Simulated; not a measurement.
# YTe (zincblende): from the first guess to the electronic structure

What volume does YTe (zincblende) take, and is it a metal or an insulator at this level? The pressure is brought towards zero step by step, and the electronic structure follows. The start comes from a prototype table, not from a measured structure.

Program: an electronic-structure code. Level of theory: DFT PBEsol, scalar-relativistic, plane waves, PAW. These are calculated values, not measurements.

### 1 The starting structure

Symmetry: F-43m, No. 216, cubic system. Conventional cell: a = 6.664 Å, b = 6.664 Å, c = 6.664 Å, α = 90.00°, β = 90.00°, γ = 90.00°. Y (site symmetry -43m) has 4 Te at 2.89 Å as nearest neighbours. Around Te (site symmetry -43m) lie 4 Y at 2.89 Å.

As a file:

```
CELL_PARAMETERS angstrom
0.00000 3.33223 3.33223
3.33223 0.00000 3.33223
3.33223 3.33223 0.00000
ATOMIC_POSITIONS crystal
Y 0.00000 0.00000 0.00000
Te 0.25000 0.25000 0.25000
```

### 2 The first run

Contents of input.yaml:

```yaml
crystal:
  lattice:
    - [0.0, 3.3322348137, 3.3322348137]
    - [3.3322348137, 0.0, 3.3322348137]
    - [3.3322348137, 3.3322348137, 0.0]
  atoms:
    - { symbol: "Y", position: [0.0, 0.0, 0.0] }
    - { symbol: Te, position: [0.25, 0.25, 0.25] }
basis:
  ecutwfc: 420
  ecutrho_ratio: 4
kpoints:
  mp_grid: { grid: [8, 8, 8] }
hamiltonian:
  xc: pbesol
scf:
  occupations: { method: gaussian, width: 0.05 }
output:
  forces: true
  stress: true
  eigenvalues: true
```

The run is started by

```sh
> dft run input.yaml --threads 4 --pin off --max-ram 4096MiB --backend cpu --events-out ev --progress --plain --runs-dir out
```

Output, cut to the lines that bear on the results:

```text
Warning: RAYON_NUM_THREADS=4 ignored (pool sized by the plan → 4); use --threads N
[...]
Pseudopotentials: kind: paw
Pseudopotential: Y, paw, valence charge 11, recommended cutoff 420 eV (normal), Y.paw
Pseudopotential: Te, paw, valence charge 16, recommended cutoff 420 eV (normal), Te.paw
Functional definition: PBEsol
[...]
Crystal: 2 atoms, lattice volume = 74.001 Å³
Basis set: ecut = 420 eV, 1459 PW (Γ), exchange–correlation on 64×64×64 points (8 copies of the dense FFT grid, shifted against one another)
Bands: 18, of which v1, the nominal top of the filled ones, is band 14 counted from 1 (13 counted from 0)
Symmetry: 24 space group operations
Space group: F-43m (ITA 216), of the structure as read, at distance tolerance 4.2e-5 Å
k-points: 29 of 512 (time reversal used)
[...]
SCF iter   1: F=—  HF=-10698.278776 eV  |F-HF|=—  |Δ(HF+E_count)|=         —  Δρ=2.52e-3  dr2=8.01e-3  ethr=1.77e-3  ⟨swp⟩=6.1  Hψ=2796  notcnv=0
[...]
SCF iter   6: F=-10698.275618 eV  HF=-10698.275618 eV  |F-HF|=1.53e-8  |Δ(HF+E_count)|=   3.00e-7  Δρ=3.87e-6  dr2=1.00e-8  ethr=3.70e-10  ⟨swp⟩=7.4  Hψ=2299  notcnv=0
[...]
SCF converged after 6 iterations
Free energy (F): -10698.275618 eV
[...]
E sigma→0 (E₀):  -10698.274973 eV
Entropy (-TS):   -0.001291 eV (-0.646 meV/atom)
Fermi energy:    8.513805 eV
[...]
--- Forces (eV/Å), atoms counted from 1 ---
  atom   1  Y      0.00000000    -0.00000000    -0.00000000
  atom   2  Te    -0.00000000    -0.00000000     0.00000000
[...]
--- Stress (GPa, compression-positive) ---
        2.405221       0.000000      -0.000000
        0.000000       2.405221      -0.000000
       -0.000000      -0.000000       2.405221
  P = ⅓ Tr σ = 2.4052 GPa (24.052 kbar)
--- Band table (eV; the first three rows and the last of 29) ---
  k-point 0: bands = ["-35.1753", "-29.0135", "-29.0135", "-29.0135", "-28.9919", "-28.9919", "-15.2258", "-15.2258", "-15.2258", "-4.0330", "4.6924", "4.6924", "4.6924", "8.6877", "9.3718", "9.3718", "12.5164", "12.5164"]
[...]
```

Run time: 1.4 s. Hardware: 4 threads of an Arm CPU, shared host; peak memory 0.38 GiB.

Result: volume 37.000 Å³/atom, pressure 2.41 GPa, metallic.

### 3 Volume 37.594 Å³/atom

input.yaml, as its differences from that of step 2:

```diff
@@ -2,5 +2,5 @@
   lattice:
-    - [0.0, 3.3322348137, 3.3322348137]
-    - [3.3322348137, 0.0, 3.3322348137]
-    - [3.3322348137, 3.3322348137, 0.0]
+    - [0.0, 3.3499510396, 3.3499510396]
+    - [3.3499510396, 0.0, 3.3499510396]
+    - [3.3499510396, 3.3499510396, 0.0]
   atoms:
```

The run is started by

```sh
> dft run input.yaml --threads 4 --pin off --max-ram 4096MiB --backend cpu --events-out ev --progress --plain --runs-dir out
```

Output, cut to the lines that bear on the results:

```text
Warning: RAYON_NUM_THREADS=4 ignored (pool sized by the plan → 4); use --threads N
[...]
[... 4 set-up lines as earlier in the session ...]
[...]
Crystal: 2 atoms, lattice volume = 75.187 Å³
Basis set: ecut = 420 eV, 1459 PW (Γ), exchange–correlation on 64×64×64 points (8 copies of the dense FFT grid, shifted against one another)
Bands: 18, of which v1, the nominal top of the filled ones, is band 14 counted from 1 (13 counted from 0)
[... 2 set-up lines as earlier in the session ...]
k-points: 29 of 512 (time reversal used)
[...]
SCF iter   1: F=—  HF=-10698.293636 eV  |F-HF|=—  |Δ(HF+E_count)|=         —  Δρ=2.48e-3  dr2=7.64e-3  ethr=1.77e-3  ⟨swp⟩=6.1  Hψ=2787  notcnv=0
[...]
SCF iter   6: F=-10698.290342 eV  HF=-10698.290342 eV  |F-HF|=1.49e-8  |Δ(HF+E_count)|=   3.66e-7  Δρ=4.08e-6  dr2=1.13e-8  ethr=3.70e-10  ⟨swp⟩=7.6  Hψ=2359  notcnv=0
[...]
SCF converged after 6 iterations
Free energy (F): -10698.290342 eV
[...]
E sigma→0 (E₀):  -10698.289713 eV
Entropy (-TS):   -0.001258 eV (-0.629 meV/atom)
Fermi energy:    8.349284 eV
[...]
--- Forces (eV/Å), atoms counted from 1 ---
  atom   1  Y      0.00000000    -0.00000000    -0.00000000
  atom   2  Te     0.00000000    -0.00000000     0.00000000
[...]
--- Stress (GPa, compression-positive) ---
        1.578931      -0.000000      -0.000000
        0.000000       1.578931      -0.000000
       -0.000000       0.000000       1.578931
  P = ⅓ Tr σ = 1.5789 GPa (15.789 kbar)
--- Band table (eV; the first three rows and the last of 29) ---
  k-point 0: bands = ["-35.3905", "-29.1739", "-29.1739", "-29.1739", "-29.1533", "-29.1533", "-15.4342", "-15.4342", "-15.4342", "-4.1627", "4.5493", "4.5493", "4.5493", "8.4768", "9.1933", "9.1933", "12.2878", "12.2878"]
[...]
```

It took 1.5 s on 4 threads of an Arm CPU, shared host; peak memory 0.38 GiB.

This gives: volume 37.594 Å³/atom, pressure 1.58 GPa, metallic.

### 4 Next volume: 38.893 Å³/atom

input.yaml, as its differences from that of step 3:

```diff
@@ -2,5 +2,5 @@
   lattice:
-    - [0.0, 3.3499510396, 3.3499510396]
-    - [3.3499510396, 0.0, 3.3499510396]
-    - [3.3499510396, 3.3499510396, 0.0]
+    - [0.0, 3.3881134005, 3.3881134005]
+    - [3.3881134005, 0.0, 3.3881134005]
+    - [3.3881134005, 3.3881134005, 0.0]
   atoms:
```

The run is started by

```sh
> dft run input.yaml --threads 4 --pin off --max-ram 4096MiB --backend cpu --events-out ev --progress --plain --runs-dir out
```

Output, cut to the lines that bear on the results:

```text
Warning: RAYON_NUM_THREADS=4 ignored (pool sized by the plan → 4); use --threads N
[...]
[... 4 set-up lines as earlier in the session ...]
[...]
Crystal: 2 atoms, lattice volume = 77.786 Å³
Basis set: ecut = 420 eV, 1471 PW (Γ), exchange–correlation on 72×72×72 points (8 copies of the dense FFT grid, shifted against one another)
Bands: 18, of which v1, the nominal top of the filled ones, is band 14 counted from 1 (13 counted from 0)
[... 1 set-up line as earlier in the session ...]
Space group: F-43m (ITA 216), of the structure as read, at distance tolerance 4.3e-5 Å
k-points: 29 of 512 (time reversal used)
[...]
SCF iter   1: F=—  HF=-10698.305986 eV  |F-HF|=—  |Δ(HF+E_count)|=         —  Δρ=2.52e-3  dr2=7.27e-3  ethr=1.77e-3  ⟨swp⟩=6.1  Hψ=2751  notcnv=0
[...]
SCF iter   7: F=-10698.302623 eV  HF=-10698.302623 eV  |F-HF|=3.93e-9  |Δ(HF+E_count)|=   1.95e-7  Δρ=3.63e-6  dr2=7.58e-9  ethr=3.70e-10  ⟨swp⟩=7.8  Hψ=2322  notcnv=0
[...]
SCF converged after 7 iterations
Free energy (F): -10698.302623 eV
[...]
E sigma→0 (E₀):  -10698.301997 eV
Entropy (-TS):   -0.001251 eV (-0.626 meV/atom)
Fermi energy:    8.003904 eV
[...]
--- Forces (eV/Å), atoms counted from 1 ---
  atom   1  Y      0.00000000    -0.00000000     0.00000000
  atom   2  Te    -0.00000000    -0.00000000    -0.00000000
[...]
--- Stress (GPa, compression-positive) ---
       -0.016754       0.000000      -0.000000
        0.000000      -0.016754      -0.000000
       -0.000000       0.000000      -0.016754
  P = ⅓ Tr σ = -0.0168 GPa (-0.168 kbar)
--- Band table (eV; the first three rows and the last of 29) ---
  k-point 0: bands = ["-35.8435", "-29.5093", "-29.5093", "-29.5093", "-29.4907", "-29.4907", "-15.8730", "-15.8730", "-15.8730", "-4.4330", "4.2513", "4.2513", "4.2513", "8.0357", "8.8187", "8.8187", "11.8041", "11.8041"]
[...]
```

It took 1.6 s on 4 threads of an Arm CPU, shared host; peak memory 0.4 GiB.

This gives: volume 38.893 Å³/atom, pressure -0.02 GPa, a metal on this mesh.

### 5 The way to zero pressure

```csv
step,level,mesh,relaxed,volume (Å³/atom),pressure (GPa)
2,PBEsol,8×8×8,nothing,37.000,2.41
3,PBEsol,8×8×8,nothing,37.594,1.58
4,PBEsol,8×8×8,nothing,38.893,-0.02
```

How the cell compares, before and after:

| cell as typed | before | after | change |
| --- | --- | --- | --- |
| a (Å) | 4.712 | 4.792 | +1.7 % |
| b (Å) | 4.712 | 4.792 | +1.7 % |
| c (Å) | 4.712 | 4.792 | +1.7 % |
| volume (Å³/atom) | 37.000 | 38.893 | +5.1 % |
| shortest distance (Å) | 2.886 | 2.934 | +1.7 % |
| space group | F-43m | F-43m | same |

### 6 A single point with the electronic structure

input.yaml, as its differences from that of step 4:

```diff
@@ -13,2 +13,7 @@
   mp_grid: { grid: [8, 8, 8] }
+  band_path:
+    path:
+      - [[0.0, 0.0, 0.0], [-0.5, -0.5, 0.0], [-0.375, -0.375, 0.25]]
+      - [[-0.375, 0.0, 0.375], [0.0, 0.0, 0.0], [0.0, 0.0, 0.5], [-0.5, -0.25, 0.25], [-0.5, -0.5, 0.0]]
+    npoints: 14
 hamiltonian:
@@ -17,2 +22,3 @@
   occupations: { method: gaussian, width: 0.05 }
+  n_extra_bands: 11
 output:
@@ -21 +27,4 @@
   eigenvalues: true
+  populations: true
+  dos: { projected: true, de: 0.02, nscf_kmesh: { grid: [12, 12, 12] } }
+  bader: false
```

The run is started by

```sh
> dft run input.yaml --threads 4 --pin off --max-ram 4096MiB --backend cpu --events-out ev --progress --plain --runs-dir out
```

Output:

```text
Warning: RAYON_NUM_THREADS=4 ignored (pool sized by the plan → 4); use --threads N
scf.n_extra_bands = 11 over 14 filled bands (N_el = 27.0): the run solves 25 bands
Engine: dft, aarch64-unknown-linux-gnu
[... 4 set-up lines as earlier in the session ...]
  exchange = pbesol_x
  correlation = pbesol_c
Crystal: 2 atoms, lattice volume = 77.786 Å³
Basis set: ecut = 420 eV, 1471 PW (Γ), exchange–correlation on 72×72×72 points (8 copies of the dense FFT grid, shifted against one another)
Bands: 25, of which v1, the nominal top of the filled ones, is band 14 counted from 1 (13 counted from 0)
[... 2 set-up lines as earlier in the session ...]
k-points: 29 of 512 (time reversal used)
Non-local potential: Y, projectors of the file, l = 0: 3, l = 1: 2, l = 2: 2, l = 3: 1
Non-local potential: Te, projectors of the file, l = 0: 2, l = 1: 2, l = 2: 2, l = 3: 2
PAW form: soft (Blöchl's): semilocal exchange-correlation on the pseudo side does not see the compensation charge
PAW frozen core: Y, regenerated for the run's functional, and the local potential with it (the file was generated under x = pbe(κ = 0.804, μ = 0.2195149727645171), c = pbe(β = 0.06672455060314922))
PAW frozen core: Te, regenerated for the run's functional, and the local potential with it (the file was generated under x = pbe(κ = 0.804, μ = 0.2195149727645171), c = pbe(β = 0.06672455060314922))
PAW one-centre angular grid: Y, 590 points (default); XC on 64 Gauss nodes
PAW one-centre angular grid: Te, 590 points (default); XC on 64 Gauss nodes
Initial density: superposition of atomic densities (neutral atoms: chi_scale 0, normalization atom), corrected by the library's trained network
Initial wavefunctions: pseudopotential atomic-orbital guess
Functional: x = pbesol(κ = 0.804, μ = 0.12345679012345678), c = pbesol(β = 0.046)
SCF iter   1: F=—  HF=-10698.306034 eV  |F-HF|=—  |Δ(HF+E_count)|=         —  Δρ=2.51e-3  dr2=7.46e-3  ethr=1.77e-3  ⟨swp⟩=6.1  Hψ=3822  notcnv=0  defer=5
preconditioner: auto → Kerker (q_TF=auto, 2.287 Å⁻¹)  [metal: Δε(μ)=0.037 eV  Ē_g=10.164 eV  σ=0.050 eV  W_gap=0.40  n_scr=14 (ndim 8)  ℏωp=12.6 eV  f_vac=0.028  D(μ)=1.00/eV (n_scr^D=0)]
SCF iter   2: F=—  HF=-10698.303337 eV  |F-HF|=—  |Δ(HF+E_count)|=   2.70e-3  Δρ=1.48e-3  dr2=2.98e-3  ethr=2.76e-5  ⟨swp⟩=2.0  Hψ=1130  notcnv=0  defer=61
SCF iter   3: F=—  HF=-10698.302681 eV  |F-HF|=—  |Δ(HF+E_count)|=   6.57e-4  Δρ=4.04e-4  dr2=2.93e-4  ethr=1.10e-5  ⟨swp⟩=3.0  Hψ=959  notcnv=0  defer=61
SCF iter   4: F=—  HF=-10698.302640 eV  |F-HF|=—  |Δ(HF+E_count)|=   4.10e-5  Δρ=1.95e-4  dr2=4.89e-5  ethr=1.09e-6  ⟨swp⟩=2.1  Hψ=905  notcnv=0  defer=61
SCF iter   5: F=—  HF=-10698.302620 eV  |F-HF|=—  |Δ(HF+E_count)|=   1.99e-5  Δρ=7.96e-5  dr2=4.58e-6  ethr=1.81e-7  ⟨swp⟩=2.0  Hψ=941  notcnv=0  defer=61
SCF iter   6: F=—  HF=-10698.302623 eV  |F-HF|=—  |Δ(HF+E_count)|=   3.00e-6  Δρ=2.03e-5  dr2=3.67e-7  ethr=1.70e-8  ⟨swp⟩=2.0  Hψ=669  notcnv=0  defer=61
SCF iter   7: F=-10698.302623 eV  HF=-10698.302623 eV  |F-HF|=8.67e-9  |Δ(HF+E_count)|=   2.91e-7  Δρ=3.63e-6  dr2=9.54e-9  ethr=3.70e-10  ⟨swp⟩=10.3  Hψ=3795  notcnv=0
SCF 1 converged in 7 iterations: F = -10698.302623 eV  dr2 = 9.54e-9
NSCF: frozen V_eff on 86 k-points
NSCF: frozen V_eff on 72 k-points
SCF converged after 7 iterations
Free energy (F): -10698.302623 eV
Harris-Foulkes:  -10698.302623 eV  (|F-HF|=8.67e-9)
Internal energy: -10698.301372 eV  (E = F + TS)
E sigma→0 (E₀):  -10698.301997 eV
Entropy (-TS):   -0.001251 eV (-0.626 meV/atom)
Fermi energy:    8.003897 eV
--- Per-component energies (eV) ---
  E_band       = -438.062517
  E_kinetic    = 486.901706
  E_local      = -2348.195105  (includes V_loc(G=0)·N_el)
  E_nonlocal   = -255.654238
  E_hartree    = 1208.875117
  E_xc         = -295.247179
  E_vxc        = -302.621829  (∫ρ·V_xc dr)
  E_paw        = -7359.032920  (= ΣΔE_a)
  E_vpaw       = -436.241155  (= ΣTr[D̂ρ^β])
  E_aug_tail   = -0.000211  (compensation charges beyond the density's cutoff)
  E_ewald      = -2136.472130
  E_core_change = 0.523588  (= ΣΔE_core)
  E_smearing   = -0.001251  (= −TS)
  E_closure    = -0.000000  (closes the sum)
  Σ components = -10698.302623   (vs F -10698.302623, Δ=0.00e0)
--- Forces (eV/Å), atoms counted from 1 ---
  atom   1  Y      0.00000000    -0.00000000     0.00000000
  atom   2  Te     0.00000000    -0.00000000     0.00000000
  max |Σ_I F_I| component: 1.67e-16 eV/Å
--- Stress (GPa, compression-positive) ---
       -0.016739       0.000000      -0.000000
        0.000000      -0.016739      -0.000000
       -0.000000      -0.000000      -0.016739
  P = ⅓ Tr σ = -0.0167 GPa (-0.167 kbar)
--- Band table (eV; the first three rows and the last of 29) ---
  k-point 0: bands = ["-35.8435", "-29.5092", "-29.5092", "-29.5092", "-29.4906", "-29.4906", "-15.8731", "-15.8731", "-15.8731", "-4.4330", "4.2513", "4.2513", "4.2513", "8.0357", "8.8187", "8.8187", "11.8041", "11.8041", "11.8041", "13.2014", "13.2014", "13.2014", "15.8279", "17.0609", "17.0609"]
  k-point 1: bands = ["-35.8434", "-29.5091", "-29.5091", "-29.5087", "-29.4906", "-29.4906", "-15.8818", "-15.8743", "-15.8743", "-4.3755", "4.0277", "4.2852", "4.2852", "8.5019", "8.7395", "8.7395", "11.3500", "11.8573", "11.8573", "12.6461", "13.2139", "13.2139", "16.1123", "16.9880", "16.9880"]
  k-point 2: bands = ["-35.8431", "-29.5090", "-29.5090", "-29.5077", "-29.4906", "-29.4906", "-15.9027", "-15.8771", "-15.8771", "-4.2345", "3.6360", "4.3615", "4.3615", "8.6790", "8.6790", "9.3308", "10.4076", "11.4583", "11.4583", "12.2045", "13.7042", "13.7042", "16.3595", "16.9825", "16.9825"]
  k-point 28: bands = ["-35.8424", "-29.5086", "-29.5083", "-29.5056", "-29.4907", "-29.4905", "-15.9283", "-15.8985", "-15.8923", "-3.8948", "3.7254", "3.7920", "4.6262", "7.3817", "8.5600", "9.3425", "9.8850", "10.7061", "13.4313", "13.4468", "13.5065", "14.2401", "17.1937", "17.2369", "17.7209"]
--- Löwdin populations: 2 sites ---
  site symbol       q [e]
     0      Y     10.6453
     1     Te     16.2282
  spilling = 0.004687 (of n_electrons = 27.000000)
```

Wall time 8 s (4 threads of an Arm CPU, shared host); peak memory 0.43 GiB.

Result: volume 38.893 Å³/atom, pressure -0.02 GPa, metallic.

Levels next to the Fermi level at the named points, in eV from the Fermi level:

```csv
point,filled,empty
Γ,-3.75 -3.75 -3.75,0.03 0.81 0.81
X,-3.34 -3.34 -0.70,0.56 1.59 1.66
U,-3.86 -3.39 -0.53,0.75 1.00 2.23
K,-3.86 -3.39 -0.53,0.75 1.00 2.23
L,-4.72 -3.55 -3.55,0.74 1.04 1.04
W,-4.21 -3.38 -0.62,0.56 1.34 1.88
```

Bands that cross the Fermi level on the path (counted from 0), with the number of crossings: 13: 3.

Counts of states by energy window, in eV from the Fermi level:

```csv
from,to,total,Y 4d,Te 5p,Y 5s
-7,-6,0.00,0.00,0.00,0.00
-6,-5,0.00,0.00,0.00,0.00
-5,-4,2.03,0.29,1.42,0.28
-4,-3,3.97,0.82,3.04,0.04
-3,-2,0.00,0.00,0.00,0.00
-2,-1,0.00,0.00,0.00,0.00
-1,0,0.91,0.77,0.02,0.02
0,1,2.67,2.25,0.10,0.12
1,2,2.56,2.00,0.14,0.15
2,3,3.64,2.30,0.43,0.29
3,4,1.56,0.63,0.30,0.29
4,5,1.30,0.16,0.09,0.20
5,6,2.36,0.17,0.16,0.24
```

The projection uses the shells of the potentials' files: it has no valence p orbitals on Y, so such weight is missing from the shares.

### 7 Summary of results

```
                 quantity                                                                      value
              space group                                                            F-43m (No. 216)
        conventional cell  a = 6.776 Å, b = 6.776 Å, c = 6.776 Å, α = 90.00°, β = 90.00°, γ = 90.00°
                   volume                                                             38.893 Å³/atom
                 pressure                                                                  -0.02 GPa
                      gap                                                               none (metal)
states at the Fermi level                                                        1.4 per eV per cell
```

What this shows: Over the 3 runs shown the cell moved from 37.00 to 38.89 Å³/atom, a change of +5.1 %, where the pressure is zero within 0.02 GPa. There is no gap at this level of theory; the largest share of the states at the Fermi level is Y 4d (92 % of the projected weight). Spin polarisation wasn't allowed in this run. 
